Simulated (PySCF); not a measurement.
# C6H11F (SMILES FC1CCCCC1): levels of theory compared

Aim: a comparison of 4 runs (PBE/6-31G*, SVWN5/6-31G*, r2SCAN/6-31G*, revPBE/6-31G*) of C6H11F. The job is set up through a Python script.

Program for the calculation: PySCF 2.14.0.

### Step 1. Starting point

C6H11F has 18 atoms, charge 0, and is taken as a singlet. As SMILES, `FC1CCCCC1`. Geometry: relaxed at GFN2-xTB. This is one conformer, not always the lowest.

Some bond lengths: F1–C2 1.387 Å, C2–C3 1.525 Å, C3–C4 1.527 Å, C4–C5 1.525 Å, C5–C6 1.525 Å, C2–C7 1.525 Å, C6–C7 1.527 Å, C2–H8 1.099 Å, C3–H9 1.092 Å, C3–H10 1.092 Å, C4–H11 1.092 Å, C4–H12 1.092 Å, C5–H13 1.093 Å, C5–H14 1.092 Å, C6–H15 1.092 Å, C6–H16 1.092 Å. Some angles: F1–C2–C3 109.1°, F1–C2–C7 109.1°, C3–C2–C7 112.0°, C2–C3–C4 111.0°, C3–C4–C5 110.6°, C4–C5–C6 109.9°, C5–C6–C7 110.6°, C2–C7–C6 111.0°, F1–C2–H8 105.1°, C3–C2–H8 110.6°.

### Step 2. The energy at PBE/6-31G(d) (spherical functions) (run 1)

Contents of input.py:

```python
from pyscf import gto, dft

system = gto.M(
    atom='''
F   -2.177200   0.165850  -0.396860
C   -1.296750   0.027610   0.665280
C   -0.525260  -1.278810   0.507930
C    0.401370  -1.224310  -0.704230
C    1.352100  -0.036240  -0.598790
C    0.554570   1.260840  -0.508490
C   -0.369740   1.238310   0.706410
H   -1.931450  -0.003860   1.561880
H    0.054590  -1.442200   1.418190
H   -1.234960  -2.101300   0.400370
H   -0.202730  -1.123490  -1.607940
H    0.964850  -2.156480  -0.775600
H    1.977860  -0.144930   0.290730
H    2.008710  -0.008040  -1.470280
H   -0.048670   1.376870  -1.410940
H    1.228360   2.116810  -0.439240
H   -0.972320   2.147960   0.736170
H    0.216660   1.185430   1.625410
''',
    max_memory=1860,
    basis='6-31g*',
    verbose=4,
    charge=0,
)

mf = dft.RKS(system)
mf.xc = 'pbe'
mf.conv_tol = 1e-10
mf.grids.level = 5
mf.kernel()
if not mf.converged:
    mf = mf.newton().run(mf.mo_coeff, mf.mo_occ)

etot = mf.e_tot
print(f'total energy: {etot:.8f} hartree')
```

Launch:

```bash
$ OMP_NUM_THREADS=1 python input.py
```

Log:

```text
PySCF version 2.14.0

[... 91 lines left out ...]
converged SCF energy = -334.675377615617
total energy: -334.67537762 hartree
```

It took 49 s on 1 thread of Intel Xeon at 2.70GHz, shared host; peak memory 0.69 GiB.

### Step 3. The energy at SVWN5/6-31G(d) (spherical functions) (run 2)

Contents of mol.xyz:

```xyz
18
C6H11F
F     -2.177200     0.165850    -0.396860
C     -1.296750     0.027610     0.665280
C     -0.525260    -1.278810     0.507930
C      0.401370    -1.224310    -0.704230
C      1.352100    -0.036240    -0.598790
C      0.554570     1.260840    -0.508490
C     -0.369740     1.238310     0.706410
H     -1.931450    -0.003860     1.561880
H      0.054590    -1.442200     1.418190
H     -1.234960    -2.101300     0.400370
H     -0.202730    -1.123490    -1.607940
H      0.964850    -2.156480    -0.775600
H      1.977860    -0.144930     0.290730
H      2.008710    -0.008040    -1.470280
H     -0.048670     1.376870    -1.410940
H      1.228360     2.116810    -0.439240
H     -0.972320     2.147960     0.736170
H      0.216660     1.185430     1.625410
```

Contents of job.py:

```python
from pyscf import gto, dft

system = gto.Mole()
system.atom = 'mol.xyz'
system.basis = '6-31g*'
system.max_memory = 1860
system.verbose = 3
system.charge = 0
system.build()

ks = dft.RKS(system, xc='svwn')
ks.conv_tol = 1e-10
ks.grids.level = 5
ks.kernel()
if not ks.converged:
    ks = ks.newton().run(ks.mo_coeff, ks.mo_occ)

energy = ks.e_tot
print('E = %.10f Eh' % energy)
```

Launch:

```bash
$ OMP_NUM_THREADS=1 python job.py
```

Log:

```text
converged SCF energy = -332.248371240727
E = -332.2483712407 Eh
```

Run time: 30 s. Hardware: 1 thread of Intel Xeon at 2.70GHz, shared host; peak memory 0.49 GiB.

Run 3 isn't shown in full; the table further down has it.

### Step 4. A single-point energy at revPBE/6-31G(d) (spherical functions) (run 4)

input.py: that of step 2 with these lines changed.

```diff
@@ -2,3 +2,3 @@
 
-system = gto.M(
+mol = gto.M(
     atom='''
@@ -26,14 +26,12 @@
     verbose=4,
-    charge=0,
 )
 
-mf = dft.RKS(system)
-mf.xc = 'pbe'
-mf.conv_tol = 1e-10
-mf.grids.level = 5
-mf.kernel()
-if not mf.converged:
-    mf = mf.newton().run(mf.mo_coeff, mf.mo_occ)
+ks = dft.RKS(mol, xc='revpbe')
+ks.grids.level = 5
+ks.conv_tol = 1e-10
+ks.kernel()
+if not ks.converged:
+    ks = ks.newton().run(ks.mo_coeff, ks.mo_occ)
 
-etot = mf.e_tot
+etot = ks.e_tot
 print(f'total energy: {etot:.8f} hartree')
```

Launch:

```bash
$ OMP_NUM_THREADS=1 python input.py
```

Log:

```text
PySCF version 2.14.0

[... 90 lines left out ...]
converged SCF energy = -334.990723709937
total energy: -334.99072371 hartree
```

Run time: 50 s. Hardware: 1 thread of Intel Xeon at 2.70GHz, shared host; peak memory 0.69 GiB.

### Step 5. All runs side by side

```tsv
run	level	energy (Eh)	dipole moment (D)	HOMO energy (eV)	LUMO energy (eV)	wall time
1	PBE/6-31G* (spherical functions)	-334.675378	1.37	-6.63	1.60	49 s
2	SVWN5/6-31G* (spherical functions)	-332.248371	1.41	-6.72	1.38	30 s
3	r2SCAN/6-31G* (spherical functions)	-334.912835	1.48	-7.01	2.02	86 s
4	revPBE/6-31G* (spherical functions)	-334.990724	1.37	-6.60	1.72	50 s
```

### Step 6. Summary of results

```
            quantity          value
 run 4: total energy  -334.99072 Eh
run 4: dipole moment         1.37 D
  run 4: HOMO energy       -6.60 eV
  run 4: LUMO energy        1.72 eV
run 4: HOMO–LUMO gap        8.32 eV
```

In words: The dipole moment (its size) runs from 1.37 D (revPBE/6-31G*) to 1.48 D (r2SCAN/6-31G*). The HOMO–LUMO gap runs from 8.10 eV (SVWN5/6-31G*) to 9.03 eV (r2SCAN/6-31G*). Totals of different functionals can't be ranked against each other. All runs together took 3.6 min, the longest 86 s.
